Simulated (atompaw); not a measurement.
# Co: generating and testing a PAW (atompaw) potential

Do these settings give a usable potential? It is generated, then checked for scattering, ghosts and hardness.

The numbers are computed with atompaw 4.2.0.5 (LDA (PW92), scalar-relativistic, spin-unpolarised reference atom).

### Step 1. Settings

Typed settings, in words:

```
element                 : cobalt (Co, Z = 27)
type                    : PAW
frozen core             : [Ne]
valence charge          : 17
reference configuration : 3s2 3p6 3d7 4s2 4p0
partial waves           : 3s (bound): rc 1.25 bohr; 4s (bound): rc 1.65 bohr; 3p (bound): rc 1.35 bohr; 4p (bound, empty): rc 1.65 bohr; 3d (bound): rc 1.55 bohr; 3d channel at 2.8 Ry: rc 1.65 bohr; 4f channel at -0.1 Ry: rc 1.65 bohr
local potential         : ultrasoft scheme with l = 4 at 1 Ry, radius 1.50 bohr
core correction         : smooth core density matched at 1.20 bohr
augmentation charge     : sinc compensation charge, radius 1.60 bohr; PAW radius 1.65 bohr; waves and projectors: custom rrkj vanderbiltortho
```

The nodes and maxima of the atom's own shells, from an earlier all-electron run, set the scale for the radii.

All-electron outer shells of the reference configuration (LDA (PW92), scalar-relativistic, ld1.x):

| shell | level (eV) | outermost node (bohr) | outermost maximum (bohr) |
| --- | --- | --- | --- |
| 2s | -897.08 | 0.08 | 0.21 |
| 2p | -769.44 | – | 0.17 |
| 3s | -101.87 | 0.31 | 0.67 |
| 3p | -65.52 | 0.28 | 0.68 |
| 3d | -8.46 | – | 0.66 |
| 4s | -5.67 | 0.96 | 2.29 |
| 4p | -1.39 | 1.05 | 3.21 |

### Step 2. The generation run

Co.input reads:

```
Co 27
LDA-PW scalarrelativistic loggrid 1500 logderivrange -9 5 351
4 4 3 0 0 0
4 1 0
3 2 7
0 0 0
c
c
v
v
c
v
v
v
3
1.65 1.60 1.50 1.20
n
n
y
2.8
n
y
-0.1
n
custom rrkj vanderbiltortho sinc
4 1 ultrasoft
1.25
1.65
1.35
1.65
1.55
1.65
1.65
PWSCFOUT
UPFDX 0.0125d0 UPFXMIN -7.d0 UPFZMESH 27.d0
END
```

The run is started by

```sh
$ atompaw < Co.input > Co.log
```

What the program wrote to the file Co (summary file):

```text
 Completed calculations for Co (AE)

 Exchange-correlation type: LDA, Perdew-Wang correlation

 Radial integration grid is logarithmic 
 r0 =   3.0804019E-04 h =   8.3170852E-03   n =      1500 rmax =   8.0000000E+01

 Scalar relativistic calculation

 AEatom converged in  45 iterations
   nz     =  27.00
   delta  =       1.204771658671E-17

 All Electron Orbital energies:         
  n  l      occupancy      energy
  1  0      2.0000000E+00 -5.5687926E+02
  2  0      2.0000000E+00 -6.5934394E+01
  3  0      2.0000000E+00 -7.4875116E+00
  4  0      2.0000000E+00 -4.1700828E-01
  2  1      6.0000000E+00 -5.6553003E+01
  3  1      6.0000000E+00 -4.8153025E+00
  4  1      0.0000000E+00 -1.0189657E-01
  3  2      7.0000000E+00 -6.2188665E-01

 Total energy
   Total                    :    -2781.55527062131932

 ---
 Completed calculations for Co (SC)

 Exchange-correlation type: LDA, Perdew-Wang correlation

 Radial integration grid is logarithmic 
 r0 =   3.0804019E-04 h =   8.3170852E-03   n =      1500 rmax =   8.0000000E+01

 Scalar relativistic calculation

 SCatom converged in   1 iterations
   nz     =  27.00
   delta  =       2.538472200273E-17

 Valence Electron Orbital energies:         
  n  l      occupancy      energy
   3  0      2.0000000E+00 -7.4875116E+00
   4  0      2.0000000E+00 -4.1700828E-01
   3  1      6.0000000E+00 -4.8153025E+00
   4  1      0.0000000E+00 -1.0189657E-01
   3  2      7.0000000E+00 -6.2188665E-01

 Total energy
   Total                    :    -2781.55527061744488
   Valence                  :     -371.31403519807645

 PAW parameters: 
       lmax =            3
         rc =    1.6587811399915384     
        irc =         1034
   rc_shape =    1.6044940235476037     
    rc_vloc =    1.5011906593202948     
    rc_core =    1.2092070485458772     
   Vloc: Non norm-conserving form with l= 4;e=   1.0000E+00
   Projector type: RRKJ pseudization + Vanderbilt ortho.
   Sinc^2 compensation charge shape zeroed at   1.6045E+00

 Number of basis functions     7
 No.   n  nodes  l      Energy         Cp coeff         Occ
  1    3    2    0   -0.7487512E+01  0.3828527E+00  0.2000000E+01
  2    4    3    0   -0.4170083E+00 -0.1465532E+01  0.2000000E+01
  3    3    1    1   -0.4815302E+01 -0.5761746E+00  0.6000000E+01
  4    4    2    1   -0.1018966E+00 -0.1985234E+01  0.0000000E+00
  5    3    0    2   -0.6218867E+00 -0.9612530E+00  0.7000000E+01
  6  999    1    2    0.2800000E+01  0.3643027E+01  0.0000000E+00
  7  999    0    3   -0.1000000E+00 -0.5719392E+02  0.0000000E+00

 Eigenvalues of overlap operator (in the basis of projectors):
    1        7.63506654E-02
    2        1.64844128E-01
    3        2.08454116E+00
    4        1.69574005E+01
    5        5.19843671E+01
    6        1.03294334E+02
    7        1.94379458E+02

 Orbital leakage outside PAW augmentation regions
   orb  is_core?  %out_of_sphere
   1 0    T          -0.00
   2 0    T           0.00
   3 0    F           0.97
   4 0    F          89.07
   2 1    T           0.00
   3 1    F           2.16
   4 1    F          96.90
   3 2    F          14.82

 Summary of PAW energies
   Total valence energy     :   -371.31404113595647
   Smooth energy            :     54.72839172092485
   One center               :   -426.04243285688131
   Smooth kinetic           :     73.82070163547047
   Vloc energy              :     -9.08396778832431
   Smooth exch-corr         :    -19.28626335137905
   One-center xc            :    -94.51104854113851
```


All-electron and pseudo partial waves u(r) = r·R(r), from the program's wave files:

| r (bohr) | 4s AE | 4s PS |
| --- | --- | --- |
| 0.063 | 0.0298 | 0.1842 |
| 0.127 | -0.1337 | 0.3626 |
| 0.190 | -0.1643 | 0.5216 |
| 0.254 | -0.0906 | 0.6591 |
| 0.317 | 0.0213 | 0.7651 |
| 0.381 | 0.1305 | 0.8391 |
| 0.444 | 0.2120 | 0.8769 |
| 0.508 | 0.2614 | 0.8797 |
| 0.571 | 0.2782 | 0.8494 |
| 0.635 | 0.2680 | 0.7885 |
| 0.698 | 0.2372 | 0.7038 |
| 0.762 | 0.1908 | 0.5986 |
| 0.825 | 0.1353 | 0.4823 |
| 0.888 | 0.0739 | 0.3595 |
| 0.952 | 0.0088 | 0.2340 |
| 1.015 | -0.0555 | 0.1147 |
| 1.079 | -0.1195 | 0.0018 |
| 1.142 | -0.1799 | -0.0985 |
| 1.206 | -0.2378 | -0.1877 |
| 1.269 | -0.2909 | -0.2630 |
| 1.333 | -0.3406 | -0.3272 |
| 1.396 | -0.3852 | -0.3800 |
| 1.460 | -0.4261 | -0.4248 |
| 1.523 | -0.4622 | -0.4621 |
| 1.587 | -0.4948 | -0.4948 |
| 1.650 | -0.5229 | -0.5229 |

### Step 3. Does it scatter like the atom?

Taken from the files of the generation run. The phase is arctan(r·u′/u) with u = r·R, unwrapped, with energies in Ry. A pole is an energy at which the radial function vanishes at the test radius. The pseudo phase is shifted by a multiple of π to meet the all-electron one at the reference energy. Levels narrower than the energy grid can be missing from the poles. The last column is the largest difference on the grid between −1 and +1 Ry.

```tsv
channel	radius (bohr)	reference (Ry)	poles AE	poles PS	window around the reference with phases within 0.05 rad (Ry)	largest difference near zero (rad)
s	1.66	-0.42	-7.25	-7.25	the whole range	0.002
p	1.66	-0.10	-4.45	-4.45	the whole range	0.001
d	1.66	-0.62	0.15	0.15	below 4.8	0.002
f	1.66	-0.10	none	none	below 4.2	0.000
```

Phases (rad) along the scan:

| E (Ry) | s AE | s PS | p AE | p PS |
| --- | --- | --- | --- | --- |
| -9.00 | 1.286 | 1.286 | 1.340 | 1.339 |
| -8.52 | 1.235 | 1.235 | 1.329 | 1.328 |
| -8.04 | 1.067 | 1.067 | 1.316 | 1.315 |
| -7.56 | -1.121 | -1.121 | 1.300 | 1.299 |
| -7.08 | -1.638 | -1.638 | 1.278 | 1.276 |
| -6.60 | -1.720 | -1.720 | 1.245 | 1.244 |
| -6.12 | -1.759 | -1.759 | 1.188 | 1.186 |
| -5.64 | -1.786 | -1.786 | 1.047 | 1.046 |
| -5.16 | -1.808 | -1.808 | 0.175 | 0.172 |
| -4.68 | -1.829 | -1.829 | -1.433 | -1.433 |
| -4.20 | -1.850 | -1.850 | -1.647 | -1.647 |
| -3.72 | -1.873 | -1.873 | -1.724 | -1.724 |
| -3.24 | -1.899 | -1.899 | -1.769 | -1.770 |
| -2.76 | -1.929 | -1.929 | -1.804 | -1.805 |
| -2.28 | -1.965 | -1.965 | -1.836 | -1.836 |
| -1.80 | -2.009 | -2.010 | -1.867 | -1.867 |
| -1.32 | -2.066 | -2.066 | -1.901 | -1.901 |
| -0.84 | -2.141 | -2.141 | -1.940 | -1.940 |
| -0.36 | -2.245 | -2.245 | -1.986 | -1.986 |
| 0.12 | -2.395 | -2.395 | -2.045 | -2.045 |
| 0.60 | -2.618 | -2.619 | -2.122 | -2.122 |
| 1.08 | -2.942 | -2.945 | -2.228 | -2.229 |
| 1.56 | -3.345 | -3.351 | -2.381 | -2.385 |
| 2.04 | -3.721 | -3.730 | -2.610 | -2.620 |
| 2.52 | -3.997 | -4.007 | -2.945 | -2.968 |
| 3.00 | -4.183 | -4.194 | -3.358 | -3.395 |
| 3.48 | -4.310 | -4.320 | -3.737 | -3.779 |
| 3.96 | -4.399 | -4.410 | -4.010 | -4.049 |
| 4.44 | -4.465 | -4.476 | -4.192 | -4.227 |
| 4.92 | -4.515 | -4.527 | -4.316 | -4.347 |

### Step 4. Plane-wave convergence, by spherical Bessel functions

This step uses the generator's waves and projectors in a separate script. Basis: spherical Bessel functions vanishing at 20 bohr, q² up to the cutoff; potential fixed at the reference.

All-electron valence levels (Ry): 3s -7.4875, 4s -0.4170, 3p -4.8153, 4p -0.1019, 3d -0.6219. The lowest levels of each channel (Ry) by cutoff; the last column sums, over occupied levels, occupation times the distance from the level at 400 Ry. A positive value at high cutoff is not a bound level.

```
cutoff (Ry)     s #1     s #2     p #1     p #2     d #1    f #1  Σ f·Δε (mRy)
          8  -6.9841  -0.2430  -3.9998  -0.0333   0.0629  0.1132       11041.9
         18  -7.3763  -0.3190  -4.7007  -0.0528   0.0595  0.1132        5876.1
         35  -7.4852  -0.4139  -4.8053  -0.0796  -0.6089  0.1132         162.3
         50  -7.4869  -0.4165  -4.8143  -0.1008  -0.6212  0.1132          13.6
         60  -7.4872  -0.4168  -4.8145  -0.1011  -0.6215  0.1132           9.3
         80  -7.4875  -0.4170  -4.8152  -0.1018  -0.6219  0.1132           1.4
        100  -7.4875  -0.4170  -4.8152  -0.1018  -0.6219  0.1132           0.9
        120  -7.4875  -0.4170  -4.8153  -0.1019  -0.6219  0.1132           0.3
        400  -7.4875  -0.4170  -4.8153  -0.1019  -0.6219  0.1132           0.0
```

The sum stays within 10 mRy from 60 Ry and within 1 mRy from 100 Ry. The sum leaves out empty levels, which can need more. Ghost test: no level below the all-electron spectrum of its channel (s, p, d, f tested).

### Step 5. Summary of results

| quantity | value |
| --- | --- |
| cutoffs for 10 and 1 mRy, occupied levels | 60 Ry and 100 Ry |
| bound ghosts | none found |
| largest phase difference near zero energy, channels read | 0.002 rad |
| lowest eigenvalue of the overlap (Bessel basis) | 0.095 (p) |
| share of valence orbitals outside the PAW sphere | 3s 1 %, 4s 89 %, 3p 2 %, 4p 97 %, 3d 15 % |
| UPF file | written |

The potential is of middling hardness: the looser tolerance needs 60 Ry. The slowest occupied level is 3p: taken alone it needs 60 Ry to come within 1 mRy, against 45 Ry for 3d. The Bessel-basis test finds no level below the valence levels. Near zero energy the phases of the channels with partial waves agree within 0.002 rad. All of this concerns the isolated atom, not yet a solid.

Cost: a run of the atompaw calculation behind this took 9.3 s of wall time on one thread of AMD EPYC 7R43. The machine was shared with other jobs.
